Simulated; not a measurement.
# Cd3Te: one candidate structure, part 2 of 3

Where does Cd3Te go from the start given, anti-AlF3 type (R-3c, No. 167)?

DFT PBE, scalar-relativistic, plane waves, PAW. The steps go on from the part before.

### 3 Rough relaxation on the coarse mesh

Input file input.yaml:

```yaml
crystal:
  lattice:
    - [3.3964981294, 1.9609691092, 5.7159117828]
    - [-3.3964981294, 1.9609691092, 5.7159117828]
    - [0.0, -3.9219382186, 5.7159117828]
  atoms:
    - { symbol: Cd, position: [0.1775, 0.3225, 0.75] }
    - { symbol: Cd, position: [0.75, 0.1775, 0.3225] }
    - { symbol: Cd, position: [0.3225, 0.75, 0.1775] }
    - { symbol: Cd, position: [0.8225, 0.6775, 0.25] }
    - { symbol: Cd, position: [0.25, 0.8225, 0.6775] }
    - { symbol: Cd, position: [0.6775, 0.25, 0.8225] }
    - { symbol: Te, position: [0.5, 0.5, 0.5] }
    - { symbol: Te, position: [0.0, 0.0, 0.0] }
basis:
  ecutwfc: 420
kpoints:
  mp_grid: { grid: [3, 3, 3] }
hamiltonian:
  xc: pbe
scf:
  occupations: { method: gaussian, width: 0.1 }
  lower_state_search: "off"
output:
  forces: true
  stress: true
  eigenvalues: true
relax:
  adjacent_minimum: "off"
  f_tol: 0.04
  max_steps: 70
  cell: { stress_tol: 0.4 }
```

The run is started by

```bash
$ dft run input.yaml --threads 1 --pin off --max-ram 2560MiB --backend cpu --events-out ev --progress --plain --runs-dir out
```

Output:

```text
Warning: RAYON_NUM_THREADS=1 ignored (pool sized by the plan → 1); use --threads N
Engine: dft, x86_64-unknown-linux-gnu
Pseudopotentials: kind: paw
Pseudopotential: Cd, paw, valence charge 20, recommended cutoff 420 eV (normal), Cd.paw
Pseudopotential: Te, paw, valence charge 16, recommended cutoff 420 eV (normal), Te.paw
Functional definition: PBE
  parameter kappa = 0.804
  parameter beta = 0.06672455060314922
  exchange = pbe_x(kappa = kappa, mu = beta*pi^2/3)
  correlation = pbe_c(beta = beta)
Crystal: 8 atoms, lattice volume = 228.423 Å³
Basis set: ecut = 420 eV, 4465 PW (Γ), exchange–correlation on 96×96×96 points (8 copies of the dense FFT grid, shifted against one another)
Bands: 92, of which v1, the nominal top of the filled ones, is band 76 counted from 1 (75 counted from 0)
Symmetry: 12 space group operations
Space group: R-3c (ITA 167), of the structure as read, at distance tolerance 6.1e-5 Å
k-points: 6 of 27
Non-local potential: Cd, projectors of the file, l = 0: 3, l = 1: 2, l = 2: 2, l = 3: 1
Non-local potential: Te, projectors of the file, l = 0: 2, l = 1: 2, l = 2: 2, l = 3: 2
PAW form: soft (Blöchl's): semilocal exchange-correlation on the pseudo side does not see the compensation charge
PAW one-centre angular grid: Cd, 590 points (default); XC on 64 Gauss nodes
PAW one-centre angular grid: Te, 590 points (default); XC on 64 Gauss nodes
Initial density: superposition of atomic densities (neutral atoms: chi_scale 0, normalization atom), corrected by the library's trained network
Initial wavefunctions: pseudopotential atomic-orbital guess
Functional: x = pbe(κ = 0.804, μ = 0.2195149727645171), c = pbe(β = 0.06672455060314922)
SCF iter   1: F=—  HF=-63474.242386 eV  |F-HF|=—  |Δ(HF+E_count)|=         —  Δρ=3.90e-3  dr2=6.18e-2  ethr=1.77e-3  ⟨swp⟩=7.7  Hψ=2403  notcnv=0  defer=2
preconditioner: auto → LDOS  [insulator: Δε(μ)=0.134 eV  Ē_g=12.275 eV  σ=0.100 eV  W_gap=0.65  n_scr=58 (ndim 8)  ℏωp=22.5 eV  f_vac=0.158  D(μ)=6.53/eV (n_scr^D=58)  ε∞_Penn≈4.4  β→1.0]
SCF iter   2: F=—  HF=-63474.245738 eV  |F-HF|=—  |Δ(HF+E_count)|=   3.35e-3  Δρ=2.78e-3  dr2=1.93e-2  ethr=4.06e-5  ⟨swp⟩=2.0  Hψ=914  notcnv=0  defer=20
SCF iter   3: F=—  HF=-63474.245227 eV  |F-HF|=—  |Δ(HF+E_count)|=   5.11e-4  Δρ=1.56e-3  dr2=6.85e-3  ethr=1.27e-5  ⟨swp⟩=2.0  Hψ=898  notcnv=0  defer=20
SCF iter   4: F=—  HF=-63474.244388 eV  |F-HF|=—  |Δ(HF+E_count)|=   8.39e-4  Δρ=5.85e-4  dr2=1.42e-3  ethr=4.51e-6  ⟨swp⟩=2.0  Hψ=745  notcnv=0  defer=20
SCF iter   5: F=—  HF=-63474.244202 eV  |F-HF|=—  |Δ(HF+E_count)|=   1.86e-4  Δρ=2.36e-4  dr2=1.27e-4  ethr=9.36e-7  ⟨swp⟩=2.0  Hψ=751  notcnv=0  defer=20
SCF iter   6: F=—  HF=-63474.244142 eV  |F-HF|=—  |Δ(HF+E_count)|=   6.06e-5  Δρ=4.25e-5  dr2=7.36e-6  ethr=8.39e-8  ⟨swp⟩=2.0  Hψ=750  notcnv=0  defer=20
SCF iter   7: F=—  HF=-63474.244005 eV  |F-HF|=—  |Δ(HF+E_count)|=   1.37e-4  Δρ=1.11e-5  dr2=3.33e-7  ethr=4.84e-9  ⟨swp⟩=2.0  Hψ=753  notcnv=0  defer=20
SCF iter   8: F=-63474.244005 eV  HF=-63474.244005 eV  |F-HF|=1.44e-8  |Δ(HF+E_count)|=   1.01e-7  Δρ=2.37e-6  dr2=2.40e-8  ethr=6.58e-11  ⟨swp⟩=10.7  Hψ=2567  notcnv=0
SCF 1 converged in 8 iterations: F = -63474.244005 eV  dr2 = 2.40e-8
relax step   1: F+E_penalty+E_count = -63474.24400524 eV  Δ(F+E_penalty+E_count) = +0.000e0 eV  max|allowed force component| = 2.003e0 eV/Å  Δτ_max = 0.0000 Å  P = +27.577 GPa  Ω = 228.423 Å³  (8 SCF iters, dr2 threshold 1.00e-7 eV, accepted)
Crystal: 8 atoms, lattice volume = 263.265 Å³
Basis set: ecut = 420 eV, 5133 PW (Γ), exchange–correlation on 96×96×96 points (8 copies of the dense FFT grid, shifted against one another)
Initial density: handed on by an earlier stage of this run
Initial wavefunctions: those handed on with the density
iter 1 solved again at ethr=8.79e-5 eV; its pass at ethr=3.10e-3 eV (dr2=1.34e-1 eV) is discarded
SCF iter   1: F=—  HF=-63479.529116 eV  |F-HF|=—  |Δ(HF+E_count)|=         —  Δρ=6.01e-3  dr2=1.36e-1  ethr=8.79e-5  ⟨swp⟩=1.8  Hψ=2727  notcnv=0
preconditioner: auto → LDOS  [insulator: Δε(μ)=0.235 eV  Ē_g=11.666 eV  σ=0.100 eV  W_gap=0.82  n_scr=64 (ndim 8)  ℏωp=21.0 eV  f_vac=0.170  D(μ)=3.87/eV (n_scr^D=14)  ε∞_Penn≈4.2  β→1.0]
SCF iter   2: F=—  HF=-63479.524761 eV  |F-HF|=—  |Δ(HF+E_count)|=   4.35e-3  Δρ=7.42e-3  dr2=1.10e-1  ethr=8.79e-5  ⟨swp⟩=2.0  Hψ=1104  notcnv=0
SCF iter   3: F=—  HF=-63479.489834 eV  |F-HF|=—  |Δ(HF+E_count)|=   3.49e-2  Δρ=1.25e-3  dr2=5.64e-3  ethr=7.23e-5  ⟨swp⟩=2.0  Hψ=1057  notcnv=0
SCF iter   4: F=—  HF=-63479.488835 eV  |F-HF|=—  |Δ(HF+E_count)|=   9.98e-4  Δρ=2.05e-4  dr2=3.77e-4  ethr=3.71e-6  ⟨swp⟩=2.0  Hψ=805  notcnv=0
SCF iter   5: F=—  HF=-63479.488730 eV  |F-HF|=—  |Δ(HF+E_count)|=   1.06e-4  Δρ=1.33e-4  dr2=5.32e-5  ethr=2.48e-7  ⟨swp⟩=2.0  Hψ=771  notcnv=0
SCF iter   6: F=—  HF=-63479.488720 eV  |F-HF|=—  |Δ(HF+E_count)|=   9.85e-6  Δρ=2.69e-5  dr2=2.38e-6  ethr=3.50e-8  ⟨swp⟩=2.0  Hψ=813  notcnv=0
SCF iter   7: F=-63479.488724 eV  HF=-63479.488724 eV  |F-HF|=1.80e-7  |Δ(HF+E_count)|=   4.22e-6  Δρ=7.51e-6  dr2=1.67e-7  ethr=5.26e-10  ⟨swp⟩=7.5  Hψ=2244  notcnv=0
SCF 2 converged in 7 iterations: F = -63479.488724 eV  dr2 = 1.67e-7
relax step   2: F+E_penalty+E_count = -63479.48872423 eV  Δ(F+E_penalty+E_count) = -5.245e0 eV  max|allowed force component| = 1.351e0 eV/Å  Δτ_max = 0.0964 Å  P = +13.167 GPa  Ω = 263.265 Å³  energy of the carried Pulay correction = -1.012e-2 eV  (7 SCF iters, dr2 threshold 8.00e-7 eV, accepted)
Crystal: 8 atoms, lattice volume = 288.268 Å³
Basis set: ecut = 420 eV, 5655 PW (Γ), exchange–correlation on 96×96×96 points (8 copies of the dense FFT grid, shifted against one another)
iter 1 solved again at ethr=6.76e-5 eV; its pass at ethr=3.10e-3 eV (dr2=1.03e-1 eV) is discarded
SCF iter   1: F=—  HF=-63482.411719 eV  |F-HF|=—  |Δ(HF+E_count)|=         —  Δρ=5.85e-3  dr2=1.03e-1  ethr=6.76e-5  ⟨swp⟩=2.2  Hψ=2977  notcnv=0
preconditioner: auto → LDOS  [insulator: Δε(μ)=0.144 eV  Ē_g=11.127 eV  σ=0.100 eV  W_gap=0.60  n_scr=64 (ndim 8)  ℏωp=20.0 eV  f_vac=0.184  D(μ)=3.32/eV (n_scr^D=14)  ε∞_Penn≈4.2  β→1.0]
SCF iter   2: F=—  HF=-63482.412944 eV  |F-HF|=—  |Δ(HF+E_count)|=   1.23e-3  Δρ=5.56e-3  dr2=6.64e-2  ethr=6.75e-5  ⟨swp⟩=2.3  Hψ=1103  notcnv=0
SCF iter   3: F=—  HF=-63482.392588 eV  |F-HF|=—  |Δ(HF+E_count)|=   2.04e-2  Δρ=1.46e-3  dr2=5.78e-3  ethr=4.37e-5  ⟨swp⟩=2.0  Hψ=1000  notcnv=0
SCF iter   4: F=—  HF=-63482.391419 eV  |F-HF|=—  |Δ(HF+E_count)|=   1.17e-3  Δρ=2.53e-4  dr2=2.56e-4  ethr=3.80e-6  ⟨swp⟩=2.0  Hψ=787  notcnv=0
SCF iter   5: F=—  HF=-63482.391316 eV  |F-HF|=—  |Δ(HF+E_count)|=   1.03e-4  Δρ=9.02e-5  dr2=3.37e-5  ethr=1.68e-7  ⟨swp⟩=2.2  Hψ=789  notcnv=0
SCF iter   6: F=-63482.391315 eV  HF=-63482.391314 eV  |F-HF|=1.18e-6  |Δ(HF+E_count)|=   2.05e-6  Δρ=1.63e-5  dr2=7.44e-7  ethr=5.26e-10  ⟨swp⟩=5.7  Hψ=2909  notcnv=0
SCF 3 converged in 6 iterations: F = -63482.391315 eV  dr2 = 7.44e-7
relax step   3: F+E_penalty+E_count = -63482.39131518 eV  Δ(F+E_penalty+E_count) = -2.903e0 eV  max|allowed force component| = 9.842e-1 eV/Å  Δτ_max = 0.1945 Å  P = +5.725 GPa  Ω = 288.268 Å³  energy of the carried Pulay correction = -1.654e-2 eV  (6 SCF iters, dr2 threshold 8.00e-7 eV, accepted)
[... from here on, the SCF cycles and remarks between the steps are left out ...]
relax step   4: F+E_penalty+E_count = -63483.82981378 eV  Δ(F+E_penalty+E_count) = -1.438e0 eV  max|allowed force component| = 7.319e-1 eV/Å  Δτ_max = 0.1949 Å  P = +1.919 GPa  Ω = 302.170 Å³  energy of the carried Pulay correction = -1.985e-2 eV  (7 SCF iters, dr2 threshold 8.00e-7 eV, accepted)
relax step   5: F+E_penalty+E_count = -63484.66328535 eV  Δ(F+E_penalty+E_count) = -8.335e-1 eV  max|allowed force component| = 4.920e-1 eV/Å  Δτ_max = 0.1933 Å  P = -0.448 GPa  Ω = 305.570 Å³  energy of the carried Pulay correction = -2.064e-2 eV  (6 SCF iters, dr2 threshold 8.00e-7 eV, accepted)
relax step   6: F+E_penalty+E_count = -63485.27300679 eV  Δ(F+E_penalty+E_count) = -6.097e-1 eV  max|allowed force component| = 3.569e-1 eV/Å  Δτ_max = 0.1914 Å  P = -1.797 GPa  Ω = 297.614 Å³  energy of the carried Pulay correction = -1.879e-2 eV  (7 SCF iters, dr2 threshold 8.00e-7 eV, accepted)
relax step   7: F+E_penalty+E_count = -63485.94000730 eV  Δ(F+E_penalty+E_count) = -6.670e-1 eV  max|allowed force component| = 2.993e-1 eV/Å  Δτ_max = 0.1955 Å  P = -2.526 GPa  Ω = 280.469 Å³  energy of the carried Pulay correction = -1.460e-2 eV  (7 SCF iters, dr2 threshold 8.00e-7 eV, accepted)
relax step   8: F+E_penalty+E_count = -63486.48063167 eV  Δ(F+E_penalty+E_count) = -5.406e-1 eV  max|allowed force component| = 2.171e-1 eV/Å  Δτ_max = 0.1956 Å  P = -1.962 GPa  Ω = 256.047 Å³  energy of the carried Pulay correction = -8.138e-3 eV  (7 SCF iters, dr2 threshold 8.00e-7 eV, accepted)
relax step   9: F+E_penalty+E_count = -63486.67979891 eV  Δ(F+E_penalty+E_count) = -1.992e-1 eV  max|allowed force component| = 8.307e-2 eV/Å  Δτ_max = 0.0133 Å  P = -0.284 GPa  Ω = 235.819 Å³  energy of the carried Pulay correction = -2.274e-3 eV  (7 SCF iters, dr2 threshold 8.00e-7 eV, accepted)
relax step  10: F+E_penalty+E_count = -63486.71509842 eV  Δ(F+E_penalty+E_count) = -3.530e-2 eV  max|allowed force component| = 1.175e-1 eV/Å  Δτ_max = 0.0195 Å  P = +0.230 GPa  Ω = 228.724 Å³  energy of the carried Pulay correction = -9.408e-5 eV  (6 SCF iters, dr2 threshold 8.00e-7 eV, accepted)
relax step  11: F+E_penalty+E_count = -63486.72653620 eV  Δ(F+E_penalty+E_count) = -1.144e-2 eV  max|allowed force component| = 6.512e-3 eV/Å  Δτ_max = 0.0221 Å  P = +0.042 GPa  Ω = 228.427 Å³  energy of the carried Pulay correction = -1.346e-6 eV  (6 SCF iters, dr2 threshold 8.00e-7 eV, accepted)
Basis set: ecut = 420 eV, 4415 PW (Γ), exchange–correlation on 90×90×90 points (8 copies of the dense FFT grid, shifted against one another)
Initial wavefunctions: pseudopotential atomic-orbital guess (no wavefunctions were taken with the density)
iter 1 solved again at ethr=5.04e-8 eV; its pass at ethr=3.10e-3 eV (dr2=7.67e-5 eV) is discarded
SCF iter   1: F=—  HF=-63486.725975 eV  |F-HF|=—  |Δ(HF+E_count)|=         —  Δρ=2.15e-4  dr2=8.55e-6  ethr=5.04e-8  ⟨swp⟩=4.0  Hψ=3526  notcnv=0
preconditioner: auto → Resta (q_TF=auto, 2.549 Å⁻¹)  ε∞=4.8  [insulator: Δε(μ)=0.112 eV  Ē_g=11.511 eV  σ=0.100 eV  W_gap=0.51  n_scr=58 (ndim 8)  ℏωp=22.5 eV  f_vac=0.010  D(μ)=9.70/eV (n_scr^D=76)  ε∞_Penn≈4.8]
SCF iter   2: F=—  HF=-63486.726338 eV  |F-HF|=—  |Δ(HF+E_count)|=   3.63e-4  Δρ=1.10e-4  dr2=2.17e-6  ethr=5.63e-9  ⟨swp⟩=2.0  Hψ=724  notcnv=0
SCF iter   3: F=—  HF=-63486.726508 eV  |F-HF|=—  |Δ(HF+E_count)|=   1.70e-4  Δρ=2.77e-6  dr2=5.98e-9  ethr=1.43e-9  ⟨swp⟩=2.0  Hψ=803  notcnv=0
SCF iter   4: F=-63486.726508 eV  HF=-63486.726508 eV  |F-HF|=2.04e-10  |Δ(HF+E_count)|=   1.63e-8  Δρ=6.98e-7  dr2=8.76e-10  ethr=3.37e-12  ⟨swp⟩=8.0  Hψ=2263  notcnv=0
SCF 12 converged in 4 iterations: F = -63486.726508 eV  dr2 = 8.76e-10
relax step  12: F+E_penalty+E_count = -63486.72650801 eV  Δ(F+E_penalty+E_count) = +2.819e-5 eV  max|allowed force component| = 6.507e-3 eV/Å  Δτ_max = 0.0000 Å  P = +0.024 GPa  Ω = 228.427 Å³  stress off target by 4.18e-2 GPa  SCF on the basis re-selected at this cell (its energy is not comparable with the rows above)  (4 SCF iters)
basis re-selected at this cell: Δ(F+E_penalty+E_count) = +2.819e-5 eV, ΔP = -0.018 GPa vs the last step (what re-selecting the basis moved, of the pressure what is left beyond the Pulay correction that the steps carried, after the strain that the cell walked since its last selection, with what the two solves' SCF thresholds leave and, on support functions, any second-order correction that the steps lacked; it is no measure of the basis error at this ecutwfc). The dense FFT grid was sized anew with the basis: this SCF ran on 45×45×45 points, the steps before it on 48×48×48, so part of this shift can come from that change (see relax.cell in the input reference). This SCF's stress stands 4.18e-2 GPa from its target on what of the cell is left free (relax.cell.stress_tol is 4.00e-1 GPa) and its largest allowed force component is 6.51e-3 eV/Å (relax.f_tol is 4.00e-2 eV/Å): within both
SCF converged after 4 iterations
Free energy (F): -63486.726508 eV
Harris-Foulkes:  -63486.726508 eV  (|F-HF|=2.04e-10)
Internal energy: -63486.678004 eV  (E = F + TS)
E sigma→0 (E₀):  -63486.702256 eV
Entropy (-TS):   -0.048504 eV (-6.063 meV/atom)
Fermi energy:    10.352275 eV
--- Per-component energies (eV) ---
  E_band       = -3318.105128
  E_kinetic    = 3388.315121
  E_local      = -23147.089833  (includes V_loc(G=0)·N_el)
  E_nonlocal   = -426.102562
  E_hartree    = 11199.776961
  E_xc         = -1307.448756
  E_vxc        = -1535.768458  (∫ρ·V_xc dr)
  E_paw        = -33820.879040  (= ΣΔE_a)
  E_vpaw       = -3997.016596  (= ΣTr[D̂ρ^β])
  E_aug_tail   = -0.000314  (compensation charges beyond the density's cutoff)
  E_ewald      = -19373.249581
  E_smearing   = -0.048504  (= −TS)
  E_closure    = -0.000000  (closes the sum)
  Σ components = -63486.726508   (vs F -63486.726508, Δ=0.00e0)
--- Forces (eV/Å), atoms counted from 1 ---
  atom   1  Cd    -0.00650663     0.00000000     0.00000000
  atom   2  Cd     0.00325332    -0.00563491    -0.00000000
  atom   3  Cd     0.00325332     0.00563491     0.00000000
  atom   4  Cd     0.00650663    -0.00000000     0.00000000
  atom   5  Cd    -0.00325332     0.00563491     0.00000000
  atom   6  Cd    -0.00325332    -0.00563491    -0.00000000
  atom   7  Te     0.00000000     0.00000000    -0.00000000
  atom   8  Te     0.00000000    -0.00000000     0.00000000
  max |Σ_I F_I| component: 2.30e-17 eV/Å
--- Stress (GPa, compression-positive) ---
        0.041782       0.000000      -0.000000
        0.000000       0.041782       0.000000
       -0.000000       0.000000      -0.011632
  P = ⅓ Tr σ = 0.0240 GPa (0.240 kbar)
--- Band table (eV; the first three rows and the last of 6) ---
  k-point 0: bands = ["-92.4013", "-92.4009", "-92.3997", "-92.3997", "-92.3994", "-92.3994", "-53.4716", "-53.4716", "-53.4708", "-53.4660", "-53.4652", "-53.4644", "-53.4644", "-53.4635", "-53.4518", "-53.4518", "-53.4505", "-53.4505", "-53.4417", "-53.4414", "-53.4408", "-53.4408", "-53.4406", "-53.4406", "-26.6127", "-26.6127", "-26.6127", "-26.6127", "-26.5726", "-26.5726", "-26.5724", "-26.5724", "-26.5575", "-26.5575", "-1.3392", "-0.9795", "1.2680", "1.2818", "1.3317", "1.3317", "1.3845", "1.3969", "1.3969", "1.4392", "1.4523", "1.4523", "1.5530", "1.5530", "1.6983", "1.6983", "1.7174", "1.7723", "1.8005", "1.8005", "1.8038", "1.9110", "1.9110", "1.9365", "1.9365", "1.9625", "1.9625", "1.9748", "1.9809", "2.0710", "2.0710", "2.4240", "5.5176", "6.3095", "6.3095", "7.3089", "7.5642", "7.5642", "7.7779", "7.9246", "7.9246", "8.3310", "9.6911", "10.7438", "10.7438", "13.4133", "13.4133", "14.0142", "15.4099", "15.4099", "15.7222", "15.9050", "15.9050", "15.9677", "17.3413", "17.3413", "17.8780", "18.0764"]
  k-point 1: bands = ["-92.4012", "-92.4010", "-92.3996", "-92.3996", "-92.3995", "-92.3995", "-53.4714", "-53.4712", "-53.4695", "-53.4660", "-53.4658", "-53.4654", "-53.4642", "-53.4639", "-53.4515", "-53.4515", "-53.4508", "-53.4508", "-53.4417", "-53.4415", "-53.4408", "-53.4408", "-53.4406", "-53.4406", "-26.6127", "-26.6127", "-26.6127", "-26.6127", "-26.5726", "-26.5726", "-26.5725", "-26.5725", "-26.5575", "-26.5575", "-1.2200", "-1.0497", "1.2535", "1.2696", "1.3273", "1.3686", "1.3803", "1.4025", "1.4502", "1.4551", "1.4880", "1.4891", "1.5641", "1.5903", "1.6692", "1.6790", "1.7462", "1.7743", "1.8235", "1.8289", "1.8328", "1.8538", "1.8834", "1.9051", "1.9219", "1.9366", "1.9441", "1.9799", "2.0323", "2.0750", "2.0919", "2.2259", "5.0915", "5.3839", "6.3602", "6.8030", "7.1367", "7.5082", "7.9318", "8.8031", "9.0089", "10.3167", "10.8113", "10.8218", "11.4150", "11.6212", "12.8365", "13.5739", "14.1197", "14.8161", "15.2514", "15.4975", "16.0166", "16.2629", "16.7144", "16.7817", "17.2392", "17.8014"]
  k-point 2: bands = ["-92.4012", "-92.4010", "-92.3997", "-92.3996", "-92.3995", "-92.3994", "-53.4714", "-53.4696", "-53.4694", "-53.4661", "-53.4658", "-53.4658", "-53.4654", "-53.4641", "-53.4517", "-53.4513", "-53.4510", "-53.4506", "-53.4417", "-53.4415", "-53.4409", "-53.4407", "-53.4407", "-53.4406", "-26.6128", "-26.6127", "-26.6127", "-26.6127", "-26.5726", "-26.5725", "-26.5725", "-26.5724", "-26.5575", "-26.5575", "-1.2000", "-1.0428", "1.2542", "1.2785", "1.3505", "1.3731", "1.3791", "1.3865", "1.4383", "1.4905", "1.4974", "1.5436", "1.5766", "1.6124", "1.6685", "1.6793", "1.7342", "1.7507", "1.8293", "1.8316", "1.8493", "1.8546", "1.8597", "1.8940", "1.9190", "1.9365", "1.9542", "1.9916", "2.0102", "2.0488", "2.0685", "2.2244", "4.6035", "5.4733", "6.1070", "6.4652", "7.7355", "7.7688", "7.9586", "8.3509", "10.1058", "10.3329", "10.4449", "11.3179", "11.5587", "12.0753", "13.0384", "13.5117", "13.7110", "14.0510", "14.4422", "15.5992", "16.0676", "16.1859", "16.6216", "16.6671", "17.5023", "17.9967"]
  k-point 5: bands = ["-92.4011", "-92.4011", "-92.3996", "-92.3996", "-92.3995", "-92.3995", "-53.4698", "-53.4694", "-53.4694", "-53.4662", "-53.4658", "-53.4657", "-53.4656", "-53.4655", "-53.4514", "-53.4513", "-53.4510", "-53.4509", "-53.4416", "-53.4416", "-53.4408", "-53.4407", "-53.4407", "-53.4406", "-26.6128", "-26.6128", "-26.6127", "-26.6127", "-26.5726", "-26.5726", "-26.5725", "-26.5725", "-26.5575", "-26.5575", "-1.1135", "-1.1034", "1.2640", "1.2700", "1.3427", "1.3808", "1.3940", "1.4009", "1.4384", "1.5072", "1.5212", "1.5551", "1.5583", "1.6337", "1.6775", "1.7105", "1.7952", "1.7982", "1.8139", "1.8272", "1.8413", "1.8491", "1.8514", "1.8776", "1.9126", "1.9241", "1.9533", "1.9665", "1.9943", "2.0040", "2.0836", "2.1347", "4.6339", "5.0921", "5.6537", "6.9679", "7.3380", "8.1767", "8.3006", "8.5916", "9.3784", "10.2848", "10.3328", "11.6863", "12.6735", "13.2070", "13.2726", "13.6674", "13.8402", "13.9204", "14.2474", "14.9520", "15.7614", "15.8549", "15.8893", "16.6466", "16.8481", "17.3153"]
--- Relaxed structure (11 steps of the walk, 11 accepted, 1 SCFs on fresh bases) ---
  F+E_penalty+E_count = -63486.72650801 eV   max|allowed force component| = 6.507e-3 eV/Å   (the final SCF, on the basis selected at the relaxed cell)
  cell:  # Å, volume = 228.4268 Å³
    - [3.5326457805319404, 2.0395739923108973, 5.283920588099955]
    - [-3.5326457805319404, 2.0395739923108973, 5.283920588099955]
    - [1.3656506721650163e-33, -4.079147984714236, 5.283920588064272]
  atoms:
    - { symbol: Cd, position: [-0.006635329554866565, 0.5066353295548665, 0.75] }
    - { symbol: Cd, position: [0.7499999999999999, -0.006635329554866454, 0.5066353295548667] }
    - { symbol: Cd, position: [0.5066353295548665, 0.7499999999999999, -0.006635329554866676] }
    - { symbol: Cd, position: [1.0066353295548665, 0.49336467044513344, 0.24999999999999994] }
    - { symbol: Cd, position: [0.2499999999999999, 1.0066353295548667, 0.4933646704451335] }
    - { symbol: Cd, position: [0.49336467044513344, 0.2499999999999999, 1.0066353295548667] }
    - { symbol: Te, position: [0.49999999999999994, 0.49999999999999994, 0.5] }
    - { symbol: Te, position: [2.2696640338104068e-18, -3.4123054345107933e-18, 1.1426414007273946e-18] }
```

It took 98 s on 1 thread of Intel Xeon Platinum 8375C at 2.90GHz (Ice Lake), shared host; peak memory 0.58 GiB.

Step by step:

| step | energy from step 1 (eV/cell) | largest force component (eV/Å) | pressure (GPa) | volume (Å³) |
| --- | --- | --- | --- | --- |
| 1 | 0.0000 | 2.0033 | 27.58 | 228.42 |
| 2 | -5.2447 | 1.3515 | 13.17 | 263.26 |
| 3 | -8.1473 | 0.9842 | 5.72 | 288.27 |
| 4 | -9.5858 | 0.7319 | 1.92 | 302.17 |
| 5 | -10.4193 | 0.4920 | -0.45 | 305.57 |
| 6 | -11.0290 | 0.3569 | -1.80 | 297.61 |
| 7 | -11.6960 | 0.2993 | -2.53 | 280.47 |
| 8 | -12.2366 | 0.2171 | -1.96 | 256.05 |
| 9 | -12.4358 | 0.0831 | -0.28 | 235.82 |
| 10 | -12.4711 | 0.1175 | 0.23 | 228.72 |
| 11 | -12.4825 | 0.0065 | 0.04 | 228.43 |
| 12 | -12.4825 | 0.0065 | 0.02 | 228.43 |

Step 1 is the start. Step 12 repeats the geometry before it on a plane-wave basis chosen anew for that cell, so its energy need not be comparable with the rows above.

Lengths and angles in the start's conventional setting:

|  | before | after | change |
| --- | --- | --- | --- |
| a (Å) | 6.793 | 7.065 | +4.0 % |
| b (Å) | 6.793 | 7.065 | +4.0 % |
| c (Å) | 17.148 | 15.852 | -7.6 % |
| volume (Å³/atom) | 28.55 | 28.55 | 0.0 % |
| shortest distance (Å) | 2.476 | 2.978 | +20.3 % |
| space group (0.01 Å) | R-3c | R-3c | same |

Forces and stress were held to the start's 12 operations: a distortion of lower symmetry was not tested.

[end of part 2 of 3]
